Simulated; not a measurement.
# CH₆B₂O: two torsions

How does the energy of CH6B2O, SMILES BB(C)O change over two coordinates at once? A grid of runs gives the map.

Method: RKS CAM-B3LYP-D4/def2-SVP; program: unnamed code.

## Step 1: The starting structure

SMILES `BB(C)O`, 10 atoms, charge 0, spin multiplicity 1.

Atoms are counted from 1 here; the program's logs count them from 0.

Bond lengths: B1–B2 1.694 Å, B1–H5 1.222 Å, B1–H6 1.221 Å, B2–C3 1.591 Å, B2–O4 1.373 Å, C3–H7 1.110 Å, C3–H8 1.113 Å, C3–H9 1.113 Å, O4–H10 0.977 Å. Angles: B2–B1–H5 122.1°, B2–B1–H6 122.7°, H5–B1–H6 115.1°, B1–B2–C3 119.7°, B1–B2–O4 119.2°, C3–B2–O4 121.1°, B2–C3–H7 113.0°, B2–C3–H8 113.4°, B2–C3–H9 108.9°, H7–C3–H8 107.9°, H7–C3–H9 105.8°, H8–C3–H9 107.4°, B2–O4–H10 111.7°.

As a file:

```
B    -1.3245    0.9164   -0.5947
B     0.1782    0.1667   -0.3722
C     0.4097   -0.7746    0.8899
O     1.1842    0.4009   -1.2762
H    -2.2210    0.3939   -1.2393
H    -1.6193    1.9755   -0.0626
H    -0.4463   -1.4528    1.0882
H     1.3294   -1.3969    0.8144
H     0.5117   -0.1403    1.7987
H     1.9979   -0.0888   -1.0463
```

This geometry comes from a loose relaxation at PBE in a small basis, which is not shown.

## Step 2: The minimum at this level

input.yaml reads:

```yaml
crystal:
  periodic: [false, false, false]
  atoms:
    - { symbol: B, position_ang: [-1.324473, 0.916355, -0.594677] }
    - { symbol: B, position_ang: [0.178173, 0.166666, -0.372161] }
    - { symbol: C, position_ang: [0.409694, -0.774583, 0.889881] }
    - { symbol: O, position_ang: [1.184248, 0.400897, -1.276211] }
    - { symbol: H, position_ang: [-2.221032, 0.393865, -1.239273] }
    - { symbol: H, position_ang: [-1.619349, 1.975484, -0.062649] }
    - { symbol: H, position_ang: [-0.446294, -1.452773, 1.088248] }
    - { symbol: H, position_ang: [1.329412, -1.396857, 0.814367] }
    - { symbol: H, position_ang: [0.51169, -0.140306, 1.798742] }
    - { symbol: H, position_ang: [1.99793, -0.088758, -1.046277] }
basis:
  gaussian: { orbitals: def2-SVP }
hamiltonian:
  xc: { name: CAM-B3LYP }
  dispersion: d4
output:
  forces: true
relax:
  f_tol: 0.003
  max_steps: 120
```

Command:

```console
$ dft run input.yaml --threads 1 --pin off --max-ram 2560MiB --backend cpu --events-out ev --progress --plain --runs-dir out
```

The program printed:

```text
Warning: RAYON_NUM_THREADS=1 ignored (pool sized by the plan → 1); use --threads N
The last accepted step is kept in <dir> (removed where the run ends without a failure and the disk answers)
Engine: dft, x86_64-unknown-linux-gnu
Functional definition: CAM-B3LYP
  parameter alpha = 0.19
  parameter beta = 0.46
  parameter omega = 0.33/bohr
  parameter ac = 0.81
  exchange = (1 - alpha - beta)*b88_x + beta*b88_x_sr(omega) + alpha*exact_x + beta*exact_x_lr(omega)
  correlation = (1 - ac)*vwn5_c + ac*lyp_c
961 factors; integrals over basis functions are off by at most 3.1e-4 eV
294 factors; integrals over basis functions are off by at most 1.0e-6 eV
mean field evaluation 1: about -4523.8996 eV, gradient 5.0e1 eV
mean field evaluation 2: about -4523.5710 eV, gradient 5.4e1 eV
mean field evaluation 4: about -4529.0009 eV, gradient 1.6e0 eV
mean field evaluation 8: about -4529.0055 eV, gradient 5.6e-2 eV
mean field evaluation 16: about -4529.0055 eV, gradient 1.6e-5 eV
mean field -4529.00551916 eV, -166.4378829590 hartree, gradient 1.6e-5 eV, S^2 0.000000; 0 other end points of the search recorded, 0 dependent functions left out
the calculation of the forces begins
reference -4529.00563691 eV, -166.4378872863 hartree; 15, 15 occupied and 71, 71 virtual orbitals, 961 factors
relax step   1: F+E_penalty+E_count = -4529.12231171 eV  Δ(F+E_penalty+E_count) = +0.000e0 eV  max|allowed force component| = 5.699e-1 eV/Å  Δτ_max = 0.0000 Å  (26 SCF iters, accepted)
these checks for a lower state are left out or cut short: starts, cluster_reference, orbital_swaps, neighbouring_geometries, increment
961 factors; integrals over basis functions are off by at most 3.0e-4 eV
294 factors; integrals over basis functions are off by at most 1.0e-6 eV
mean field -4529.02017950 eV, -166.4384217166 hartree, gradient 7.3e-5 eV, S^2 0.000000; 0 other end points of the search recorded, 0 dependent functions left out
the calculation of the forces begins
reference -4529.02029680 eV, -166.4384260272 hartree; 15, 15 occupied and 71, 71 virtual orbitals, 961 factors
relax step   2: F+E_penalty+E_count = -4529.13714813 eV  Δ(F+E_penalty+E_count) = -1.484e-2 eV  max|allowed force component| = 2.073e-1 eV/Å  Δτ_max = 0.0196 Å  (27 SCF iters, accepted)
these checks for a lower state are left out or cut short: starts, cluster_reference, orbital_swaps, neighbouring_geometries, increment
961 factors; integrals over basis functions are off by at most 3.0e-4 eV
294 factors; integrals over basis functions are off by at most 9.9e-7 eV
mean field -4529.02180594 eV, -166.4384814871 hartree, gradient 7.4e-5 eV, S^2 0.000000; 0 other end points of the search recorded, 0 dependent functions left out
the calculation of the forces begins
reference -4529.02192306 eV, -166.4384857913 hartree; 15, 15 occupied and 71, 71 virtual orbitals, 961 factors
relax step   3: F+E_penalty+E_count = -4529.13881977 eV  Δ(F+E_penalty+E_count) = -1.672e-3 eV  max|allowed force component| = 8.010e-2 eV/Å  Δτ_max = 0.0122 Å  (27 SCF iters, accepted)
[... from here on, the SCF cycles and remarks between the steps are left out ...]
relax step   4: F+E_penalty+E_count = -4529.13947028 eV  Δ(F+E_penalty+E_count) = -6.505e-4 eV  max|allowed force component| = 4.240e-2 eV/Å  Δτ_max = 0.0085 Å  (24 SCF iters, accepted)
relax step   5: F+E_penalty+E_count = -4529.13967033 eV  Δ(F+E_penalty+E_count) = -2.001e-4 eV  max|allowed force component| = 1.595e-2 eV/Å  Δτ_max = 0.0042 Å  (24 SCF iters, accepted)
relax step   6: F+E_penalty+E_count = -4529.13992532 eV  Δ(F+E_penalty+E_count) = -2.550e-4 eV  max|allowed force component| = 2.957e-2 eV/Å  Δτ_max = 0.0229 Å  (25 SCF iters, accepted)
relax step   7: F+E_penalty+E_count = -4529.14005678 eV  Δ(F+E_penalty+E_count) = -1.315e-4 eV  max|allowed force component| = 4.118e-2 eV/Å  Δτ_max = 0.0280 Å  (26 SCF iters, accepted)
relax step   8: F+E_penalty+E_count = -4529.14013661 eV  Δ(F+E_penalty+E_count) = -7.983e-5 eV  max|allowed force component| = 3.174e-2 eV/Å  Δτ_max = 0.0127 Å  (24 SCF iters, accepted)
relax step   9: F+E_penalty+E_count = -4529.14012836 eV  Δ(F+E_penalty+E_count) = +8.253e-6 eV  max|allowed force component| = 5.259e-2 eV/Å  Δτ_max = 0.0551 Å  (26 SCF iters, rejected (line search))
relax step  10: F+E_penalty+E_count = -4529.14024501 eV  Δ(F+E_penalty+E_count) = -1.084e-4 eV  max|allowed force component| = 2.488e-2 eV/Å  Δτ_max = 0.0269 Å  (26 SCF iters, accepted)
relax step  11: F+E_penalty+E_count = -4529.13969190 eV  Δ(F+E_penalty+E_count) = +5.531e-4 eV  max|allowed force component| = 8.984e-2 eV/Å  Δτ_max = 0.0590 Å  (26 SCF iters, rejected (line search))
relax step  12: F+E_penalty+E_count = -4529.14038418 eV  Δ(F+E_penalty+E_count) = -1.392e-4 eV  max|allowed force component| = 2.139e-2 eV/Å  Δτ_max = 0.0280 Å  (26 SCF iters, accepted)
relax step  13: F+E_penalty+E_count = -4529.14041254 eV  Δ(F+E_penalty+E_count) = -2.836e-5 eV  max|allowed force component| = 1.778e-2 eV/Å  Δτ_max = 0.0052 Å  (23 SCF iters, accepted)
relax step  14: F+E_penalty+E_count = -4529.14044328 eV  Δ(F+E_penalty+E_count) = -3.073e-5 eV  max|allowed force component| = 1.265e-2 eV/Å  Δτ_max = 0.0091 Å  (23 SCF iters, accepted)
relax step  15: F+E_penalty+E_count = -4529.14049742 eV  Δ(F+E_penalty+E_count) = -5.414e-5 eV  max|allowed force component| = 9.336e-3 eV/Å  Δτ_max = 0.0222 Å  (26 SCF iters, accepted)
relax step  16: F+E_penalty+E_count = -4529.14053148 eV  Δ(F+E_penalty+E_count) = -3.406e-5 eV  max|allowed force component| = 1.237e-2 eV/Å  Δτ_max = 0.0240 Å  (26 SCF iters, accepted)
relax step  17: F+E_penalty+E_count = -4529.14053519 eV  Δ(F+E_penalty+E_count) = -3.713e-6 eV  max|allowed force component| = 1.603e-2 eV/Å  Δτ_max = 0.0100 Å  (24 SCF iters, accepted)
relax step  18: F+E_penalty+E_count = -4529.14055756 eV  Δ(F+E_penalty+E_count) = -2.237e-5 eV  max|allowed force component| = 9.387e-3 eV/Å  Δτ_max = 0.0018 Å  (20 SCF iters, accepted)
relax step  19: F+E_penalty+E_count = -4529.14055736 eV  Δ(F+E_penalty+E_count) = +2.021e-7 eV  max|allowed force component| = 8.529e-3 eV/Å  Δτ_max = 0.0004 Å  (19 SCF iters, rejected (line search))
relax step  20: F+E_penalty+E_count = -4529.14056275 eV  Δ(F+E_penalty+E_count) = -5.191e-6 eV  max|allowed force component| = 4.152e-3 eV/Å  Δτ_max = 0.0002 Å  (19 SCF iters, accepted)
relax step  21: F+E_penalty+E_count = -4529.14056295 eV  Δ(F+E_penalty+E_count) = -1.958e-7 eV  max|allowed force component| = 4.152e-3 eV/Å  Δτ_max = 0.0006 Å  (19 SCF iters, accepted)
relax step  22: F+E_penalty+E_count = -4529.14056781 eV  Δ(F+E_penalty+E_count) = -4.864e-6 eV  max|allowed force component| = 1.571e-3 eV/Å  Δτ_max = 0.0036 Å  (20 SCF iters, accepted)
relax step  23: F+E_penalty+E_count = -4529.14056973 eV  Δ(F+E_penalty+E_count) = -1.922e-6 eV  max|allowed force component| = 2.005e-3 eV/Å  Δτ_max = 0.0033 Å  (20 SCF iters, accepted)
relax step  24: F+E_penalty+E_count = -4529.14057191 eV  Δ(F+E_penalty+E_count) = -2.175e-6 eV  max|allowed force component| = 3.576e-3 eV/Å  Δτ_max = 0.0058 Å  (22 SCF iters, accepted)
relax step  25: F+E_penalty+E_count = -4529.14056904 eV  Δ(F+E_penalty+E_count) = +2.868e-6 eV  max|allowed force component| = 9.259e-3 eV/Å  Δτ_max = 0.0121 Å  (24 SCF iters, rejected (line search))
relax step  26: F+E_penalty+E_count = -4529.14057410 eV  Δ(F+E_penalty+E_count) = -2.195e-6 eV  max|allowed force component| = 2.291e-3 eV/Å  Δτ_max = 0.0059 Å  (24 SCF iters, accepted)
these checks for a lower state are left out or cut short: starts, cluster_reference, orbital_swaps, neighbouring_geometries, increment
961 factors; integrals over basis functions are off by at most 3.1e-4 eV
294 factors; integrals over basis functions are off by at most 1.0e-6 eV
mean field -4529.02366323 eV, -166.4385497411 hartree, gradient 2.6e-5 eV, S^2 0.000000; 0 other end points of the search recorded, 0 dependent functions left out
the calculation of the forces begins
reference -4529.02377999 eV, -166.4385540319 hartree; 15, 15 occupied and 71, 71 virtual orbitals, 961 factors
relax step  27: F+E_penalty+E_count = -4529.14057512 eV  Δ(F+E_penalty+E_count) = -1.013e-6 eV  max|allowed force component| = 2.466e-3 eV/Å  Δτ_max = 0.0056 Å  (22 SCF iters, accepted)
961 factors; integrals over basis functions are off by at most 3.1e-4 eV
294 factors; integrals over basis functions are off by at most 1.0e-6 eV
mean field evaluation 160: about -4529.0237 eV, gradient 5.4e-2 eV
mean field -4529.02366323 eV, -166.4385497411 hartree, gradient 2.6e-5 eV, S^2 0.000000; 1 other end points of the search recorded, 0 dependent functions left out
the calculation of the forces begins
reference -4529.02377999 eV, -166.4385540319 hartree; 15, 15 occupied and 71, 71 virtual orbitals, 961 factors
Total energy: -4529.14069187 eV, -166.4428504646 hartree
Atom 0 at    -1.314690     0.946551    -0.575202 Å, force    -0.001236    -0.000231     0.000708 eV/Å
Atom 1 at     0.165146     0.153037    -0.350870 Å, force     0.001161     0.000238     0.001396 eV/Å
Atom 2 at     0.426925    -0.770661     0.906986 Å, force    -0.000599    -0.001582     0.001336 eV/Å
Atom 3 at     1.125520     0.339521    -1.295373 Å, force    -0.000097     0.000070    -0.001221 eV/Å
Atom 4 at    -2.237615     0.433549    -1.165543 Å, force     0.000148     0.000284    -0.000163 eV/Å
Atom 5 at    -1.529024     2.049529    -0.126888 Å, force     0.000394    -0.000561    -0.000156 eV/Å
Atom 6 at    -0.312524    -1.587942     0.949732 Å, force     0.002006     0.002368    -0.000158 eV/Å
Atom 7 at     1.432943    -1.224592     0.922000 Å, force    -0.001997     0.000656     0.000355 eV/Å
Atom 8 at     0.301250    -0.198506     1.841564 Å, force     0.000048    -0.001083    -0.002466 eV/Å
Atom 9 at     1.942068    -0.140495    -1.106416 Å, force     0.000172    -0.000159     0.000369 eV/Å
Dipole moment:     0.263282    -0.226499     0.172646 e Å
```

It took 54 s on 1 thread of Intel Xeon 6975P-C (Granite Rapids), shared host; peak memory 0.19 GiB.

The steps of the relaxation:

| step | energy from step 1 (eV) | largest force component (eV/Å) |
| --- | --- | --- |
| 1 | 0.0000 | 0.5699 |
| 2 | -0.0148 | 0.2073 |
| 3 | -0.0165 | 0.0801 |
| 4 | -0.0172 | 0.0424 |
| 5 | -0.0174 | 0.0159 |
| 6 | -0.0176 | 0.0296 |
| 7 | -0.0177 | 0.0412 |
| 8 | -0.0178 | 0.0317 |
| 9 | -0.0178 | 0.0526 |
| 10 | -0.0179 | 0.0249 |
| 11 | -0.0174 | 0.0898 |
| 12 | -0.0181 | 0.0214 |
| 13 | -0.0181 | 0.0178 |
| 14 | -0.0181 | 0.0127 |
| 15 | -0.0182 | 0.0093 |
| 16 | -0.0182 | 0.0124 |
| 17 | -0.0182 | 0.0160 |
| 18 | -0.0182 | 0.0094 |
| 19 | -0.0182 | 0.0085 |
| 20 | -0.0183 | 0.0042 |
| 21 | -0.0183 | 0.0042 |
| 22 | -0.0183 | 0.0016 |
| 23 | -0.0183 | 0.0020 |
| 24 | -0.0183 | 0.0036 |
| 25 | -0.0183 | 0.0093 |
| 26 | -0.0183 | 0.0023 |
| 27 | -0.0183 | 0.0025 |

Close pairs (by a distance rule), those that changed most:

| bond | before (Å) | after (Å) | change (Å) |
| --- | --- | --- | --- |
| B2–O4 | 1.373 | 1.360 | -0.013 |
| B1–H5 | 1.222 | 1.210 | -0.012 |
| B1–H6 | 1.221 | 1.210 | -0.012 |
| O4–H10 | 0.977 | 0.966 | -0.011 |
| C3–H9 | 1.113 | 1.103 | -0.010 |
| C3–H8 | 1.113 | 1.104 | -0.009 |
| B2–C3 | 1.591 | 1.582 | -0.009 |
| C3–H7 | 1.110 | 1.103 | -0.007 |

(Continued in part 2 of 2.)
